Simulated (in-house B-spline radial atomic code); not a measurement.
# Bh¹⁰²⁺: symmetry-violating constants of one valence electron

How strongly does Bh¹⁰²⁺ (core [He] 2s2) respond to a weak charge, an electron EDM and a larger nucleus? Each constant is a sum over states, at Dirac-Hartree-Fock, with RPA, and on Brueckner orbitals.

The numbers are computed with an in-house B-spline radial atomic code, version 1 (Dirac-Hartree-Fock, RPA and Brueckner orbitals, sums over states, B-spline basis), except any that are marked as measured or tabulated.

## Step 1: The atom as given

| Item | Value |
| --- | --- |
| element | bohrium (Z = 107) |
| charge | +102 |
| closed core | [He] 2s2 |
| nucleus | mass number 270, rms radius 5.973 fm |

## Step 2: The run and its levels

Settings of the run, as the program recorded them:

```ini
basis_form = 2
Z = 107
core_configuration = [He] 2s2
rms_radius = 5.973322202599964
mass_number = 270
speed_of_light = 137.035999084
box_radius = 0.68
lmax = 6
intervals = 51
virtual_cutoff = 22898.0
```

Command:

```sh
$ python run_mb.py task.json out
```

The program writes no log. Results of the run, from its result record (rounded, main fields):

```text
status: converged
levels_used [hartree]:
  3s1/2: [-728.0022, -728.1046]
  4s1/2: [-391.9566, -391.9844]
  5s1/2: [-243.4697, -243.4814]
  2p1/2: [-1728.472, -1728.392]
  3p1/2: [-722.1234, -722.1553]
  4p1/2: [-389.6937, -389.7043]
  2p3/2: [-1397.944, -1397.957]
  3p3/2: [-624.838, -624.8527]
  4p3/2: [-349.5853, -349.5911]
  3d3/2: [-621.2918, -621.5455]
  4d3/2: [-348.2009, -348.3042]
  5d3/2: [-221.4951, -221.5466]
  3d5/2: [-600.2986, -600.3202]
  4d5/2: [-339.2232, -339.2308]
  5d5/2: [-216.8353, -216.839]
lowest_core_excitation [hartree]: 12.7713
```

Wall time 1.9 s (1 thread of Arm Neoverse V2, shared host); peak memory 0.16 GiB.

Valence levels (eV):

```csv
state,DHF,Brueckner,shift
3s1/2,-19809.9,-19812.7,-2.79
4s1/2,-10665.7,-10666.4,-0.757
5s1/2,-6625.15,-6625.47,-0.318
2p1/2,-47034.1,-47032.0,2.16
3p1/2,-19650.0,-19650.8,-0.868
4p1/2,-10604.1,-10604.4,-0.290
2p3/2,-38040.0,-38040.3,-0.352
3p3/2,-17002.7,-17003.1,-0.401
4p3/2,-9512.70,-9512.86,-0.157
```

## Step 3: Weak-charge mixing

From the result record:

```text
pnc:
  - ["4s1/2", "3s1/2", 0.26993, 0.30906, 0.30764]
  - ["3d3/2", "3s1/2", 1.1625, 1.4779, 1.463]
  - ["3p1/2", "2p1/2", 0.054073, 0.1938, 0.18474]
  - ["2p3/2", "2p1/2", 0.30115, 0.66547, 0.63587]
  - ["5s1/2", "3s1/2", 0.12137, 0.13241, 0.13207]
```

Size of E1 per unit weak charge (10⁻¹¹ e bohr):

```
pair of states      DHF     RPA  Brueckner + RPA
 4s1/2 – 3s1/2   0.2699  0.3091           0.3076
 3d3/2 – 3s1/2    1.163   1.478            1.463
 3p1/2 – 2p1/2  0.05407  0.1938           0.1847
 2p3/2 – 2p1/2   0.3011  0.6655           0.6359
 5s1/2 – 3s1/2   0.1214  0.1324           0.1321
```

## Step 4: T-violating constants

In the record:

```text
edm:
  - ["3s1/2", 1946.7, 3440.6, 3398.3, -16.094, -28.181, -27.834]
  - ["4s1/2", 4053.1, 6467.9, 6416.8, -33.735, -53.278, -52.857]
  - ["2p1/2", -395.2, -3959.9, -3783.1, 3.2007, 32.049, 30.617]
  - ["3p1/2", -1965.2, -3471.9, -3429.5, 16.249, 28.438, 28.092]
```

Enhancement factor of the electron EDM:

```csv
state,DHF,RPA,Brueckner + RPA
3s1/2,1947,3441,3398
4s1/2,4053,6468,6417
2p1/2,-395.2,-3960,-3783
3p1/2,-1965,-3472,-3430
```

## Step 5: Response to the nuclear radius

In the record:

```text
field_shift [state, GHz/fm^2 (three levels)]:
  - ["3s1/2", 243390.0, 241270.0, 241140.0]
  - ["4s1/2", 99032.0, 98094.0, 98043.0]
  - ["2p1/2", 151120.0, 124940.0, 124990.0]
  - ["3p1/2", 51709.0, 44711.0, 44719.0]
  - ["2p3/2", 1.5116, -12499.0, -12499.0]
  - ["3p3/2", 0.61249, -3130.4, -3130.7]
  - ["3d3/2", 0.010853, -2118.5, -2123.3]
  - ["4d3/2", 0.0067873, -844.46, -845.64]
  - ["3d5/2", 2.2904e-07, -1662.6, -1662.8]
  - ["4d5/2", 1.4246e-07, -670.0, -670.04]
```

Field-shift constants (GHz/fm²):

```csv
state,DHF,RPA,Brueckner + RPA
3s1/2,243390,241270,241140
4s1/2,99032,98094,98043
2p1/2,151120,124940,124990
3p1/2,51709,44711,44719
2p3/2,1.512,-12499,-12499
3p3/2,0.6125,-3130,-3131
3d3/2,0.01085,-2118,-2123
4d3/2,0.006787,-844.5,-845.6
```

## Step 6: Summary of results

```
                               quantity                  value
E1 (4s1/2 – 3s1/2) per unit weak charge  0.3076 × 10⁻¹¹ e bohr
                 EDM enhancement, 3s1/2                   3398
 atomic EDM per C_SP and nucleon, 3s1/2    -27.83 × 10⁻²⁰ e cm
                     field shift, 3s1/2         241140 GHz/fm²
```

In words: The 4s1/2 – 3s1/2 amplitude changes by +14 % from DHF to RPA and by -0.46 % more on Brueckner orbitals. The EDM enhancement of 3s1/2 is 3398, so in that state the EDM exceeds the electron's own. It is not the lowest valence state computed (2p1/2). These effects come from s and p1/2 electrons at the nucleus and grow steeply with Z. 2p3/2 has no density at the nucleus, so its DHF field shift is near zero; the RPA value, -12499 GHz/fm², comes from the core's response and has the opposite sign to that of the s states. Breit, QED, the neutron skin and higher orders are left out.
